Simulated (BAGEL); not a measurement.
# C2H3BClF (SMILES FB/C=C\Cl) at HF/3-21G (density fitting with qzvpp-jkfit)

What is the energy change on altering one bond length of C2H3BClF at HF/3-21G (density fitting with qzvpp-jkfit)? 

The results are computed with BAGEL 1.2.2.

30 further runs of the same task are left out: 30 set aside as unsound or not needed.

## Step 1: The structure to begin with

C2H3BClF: 8 atoms, total charge 0, spin state singlet. As SMILES, `FB/C=C\Cl`. Geometry: relaxed at GFN2-xTB. This is one conformer, not always the lowest.

Bond lengths: F1–B2 1.316 Å, B2–C3 1.551 Å, C3–C4 1.338 Å, C4–Cl5 1.705 Å, B2–H6 1.174 Å, C3–H7 1.083 Å, C4–H8 1.082 Å. Angles: F1–B2–C3 120.9°, B2–C3–C4 128.0°, C3–C4–Cl5 124.8°, F1–B2–H6 116.3°, C3–B2–H6 122.7°, B2–C3–H7 117.3°, C4–C3–H7 114.6°, C3–C4–H8 122.7°, Cl5–C4–H8 112.5°.

## Step 2: A single-point energy at HF/3-21G (density fitting with qzvpp-jkfit)

Input file calc.json:

```json
{ "bagel": [

{
  "title": "molecule",
  "basis": "3-21g",
  "df_basis": "qzvpp-jkfit",
  "angstrom": true,
  "geometry": [
    { "atom": "F", "xyz": [   -1.338680,    1.388340,    0.634130 ] },
    { "atom": "B", "xyz": [   -0.771580,    0.278440,    1.057900 ] },
    { "atom": "C", "xyz": [    0.258870,   -0.476180,    0.178330 ] },
    { "atom": "C", "xyz": [    0.680350,   -0.160500,   -1.051190 ] },
    { "atom": "Cl", "xyz": [    0.150760,    1.191890,   -1.944190 ] },
    { "atom": "H", "xyz": [   -1.089120,   -0.094230,    2.124940 ] },
    { "atom": "H", "xyz": [    0.702360,   -1.373690,    0.591040 ] },
    { "atom": "H", "xyz": [    1.407050,   -0.754060,   -1.590970 ] }
  ]
},
{ "title": "hf" },
{ "title": "print", "file": "orbitals.molden", "orbitals": true }

]}
```

Launch:

```console
$ BAGEL_NUM_THREADS=1 BAGEL calc.json > calc.out
```

Output:

```text
* using 1 threads per process

  ===============================================================
  ===============================================================

  *** Geometry ***

  { "atom" : "F", "xyz" : [     -2.529739,      2.623582,      1.198332 ] },
  { "atom" : "B", "xyz" : [     -1.458075,      0.526175,      1.999141 ] },
  { "atom" : "C", "xyz" : [      0.489193,     -0.899850,      0.336995 ] },
  { "atom" : "C", "xyz" : [      1.285675,     -0.303301,     -1.986461 ] },
  { "atom" : "Cl", "xyz" : [      0.284895,      2.252346,     -3.673987 ] },
  { "atom" : "H", "xyz" : [     -2.058139,     -0.178069,      4.015555 ] },
  { "atom" : "H", "xyz" : [      1.327268,     -2.595898,      1.116904 ] },
  { "atom" : "H", "xyz" : [      2.658939,     -1.424967,     -3.006498 ] },

  Number of auxiliary basis functions:      484

  Since a DF basis is specified, we compute 2- and 3-index integrals:
    o Being stored without compression. Storage requirement is 0.012 GB

  Number of basis functions:       55
  Number of electrons      :       46

    * METHOD: MOLECULE                             0.18

  *** RHF ***

  === Nuclear Repulsion ===
   190.9317196402

      * DIIS with orbital gradients will be used.

  === RHF iteration (3-21g) ===
      0       -657.71203384          0.02067181           0.04
      1       -657.80271227          0.01134814           0.04
      2       -657.82745220          0.00161567           0.04
      3       -657.82863053          0.00030383           0.04
      4       -657.82869098          0.00013229           0.04
      5       -657.82870375          0.00004274           0.04
      6       -657.82870529          0.00002270           0.04
      7       -657.82870556          0.00000514           0.04
      8       -657.82870557          0.00000163           0.04
      9       -657.82870558          0.00000068           0.04
     10       -657.82870558          0.00000021           0.04
     11       -657.82870558          0.00000008           0.04
     12       -657.82870558          0.00000002           0.04
     13       -657.82870558          0.00000001           0.04
    * SCF iteration converged.

    * Permanent dipole moment:
           (   -0.586804,     0.931326,    -0.174618) a.u.

    * METHOD: HF                                   0.68

    * METHOD: PRINT                                0.01

  ===============================================================
```

Wall time 0.99 s (1 thread of Arm Neoverse V1, shared host).

## Step 3: The distorted shape

Input file hf.json:

```json
{ "bagel" : [

{
  "title" : "molecule",
  "basis" : "3-21g",
  "df_basis" : "qzvpp-jkfit",
  "angstrom" : true,
  "geometry" : [
    { "atom" : "F", "xyz" : [      -1.179912,       1.574672,       0.100618 ] },
    { "atom" : "B", "xyz" : [      -0.612812,       0.464772,       0.524388 ] },
    { "atom" : "C", "xyz" : [       0.417638,      -0.289848,      -0.355182 ] },
    { "atom" : "C", "xyz" : [       0.839118,       0.025832,      -1.584702 ] },
    { "atom" : "Cl", "xyz" : [       0.309528,       1.378222,      -2.477702 ] },
    { "atom" : "H", "xyz" : [      -1.089120,      -0.094230,       2.124940 ] },
    { "atom" : "H", "xyz" : [       0.861128,      -1.187358,       0.057528 ] },
    { "atom" : "H", "xyz" : [       1.565818,      -0.567728,      -2.124482 ] }
  ]
},

{
  "title" : "hf"
},

{
  "title" : "print",
  "file" : "orbitals.molden",
  "orbitals" : true
}

]}
```

Launch:

```console
$ BAGEL_NUM_THREADS=1 BAGEL hf.json > hf.out
```

Output:

```text
* using 1 threads per process

  ===============================================================
  ===============================================================

  *** Geometry ***

  { "atom" : "F", "xyz" : [     -2.229711,      2.975699,      0.190140 ] },
  { "atom" : "B", "xyz" : [     -1.158047,      0.878292,      0.990950 ] },
  { "atom" : "C", "xyz" : [      0.789221,     -0.547733,     -0.671197 ] },
  { "atom" : "C", "xyz" : [      1.585703,      0.048815,     -2.994653 ] },
  { "atom" : "Cl", "xyz" : [      0.584923,      2.604462,     -4.682178 ] },
  { "atom" : "H", "xyz" : [     -2.058139,     -0.178069,      4.015555 ] },
  { "atom" : "H", "xyz" : [      1.627296,     -2.243781,      0.108712 ] },
  { "atom" : "H", "xyz" : [      2.958967,     -1.072850,     -4.014689 ] },

  Number of auxiliary basis functions:      484

  Since a DF basis is specified, we compute 2- and 3-index integrals:
    o Being stored without compression. Storage requirement is 0.012 GB

  Number of basis functions:       55
  Number of electrons      :       46

    * METHOD: MOLECULE                             0.18

  *** RHF ***

  === Nuclear Repulsion ===
   189.1277282605

      * DIIS with orbital gradients will be used.

  === RHF iteration (3-21g) ===
      0       -657.64072641          0.02051500           0.04
      1       -657.73148366          0.01155164           0.04
      2       -657.75705800          0.00171043           0.04
      3       -657.75839017          0.00031664           0.04
      4       -657.75845152          0.00014074           0.04
      5       -657.75846211          0.00004347           0.04
      6       -657.75846374          0.00002262           0.04
      7       -657.75846404          0.00000562           0.04
      8       -657.75846407          0.00000178           0.04
      9       -657.75846407          0.00000084           0.04
     10       -657.75846407          0.00000025           0.04
     11       -657.75846407          0.00000010           0.04
     12       -657.75846407          0.00000003           0.04
     13       -657.75846407          0.00000001           0.04
     14       -657.75846407          0.00000000           0.04
    * SCF iteration converged.

    * Permanent dipole moment:
           (   -0.734568,     0.804301,     0.263337) a.u.

    * METHOD: HF                                   0.70

    * METHOD: PRINT                                0.01

  ===============================================================
```

Run time: 1 s. Hardware: 1 thread of Arm Neoverse V1, shared host.

## Step 4: Outcome

Level: HF/3-21G (density fitting with qzvpp-jkfit).

```
                                                         quantity          value
                                        first shape: total energy  -657.82871 Eh
                                       first shape: dipole moment         2.83 D
                                         first shape: HOMO energy      -10.52 eV
                                         first shape: LUMO energy        1.87 eV
                                       first shape: HOMO–LUMO gap       12.39 eV
                                    distorted shape: total energy  -657.75846 Eh
                                   distorted shape: dipole moment         2.85 D
                                     distorted shape: HOMO energy      -10.82 eV
                                     distorted shape: LUMO energy        1.55 eV
                                   distorted shape: HOMO–LUMO gap       12.38 eV
energy change with the B2–H6 bond stretched from 1.174 to 1.761 Å       1.911 eV
```

With the B2–H6 bond stretched from 1.174 to 1.761 Å the energy rises by 1.91 eV (184 kJ/mol). The first shape isn't relaxed at this level, so the change isn't measured from a minimum.
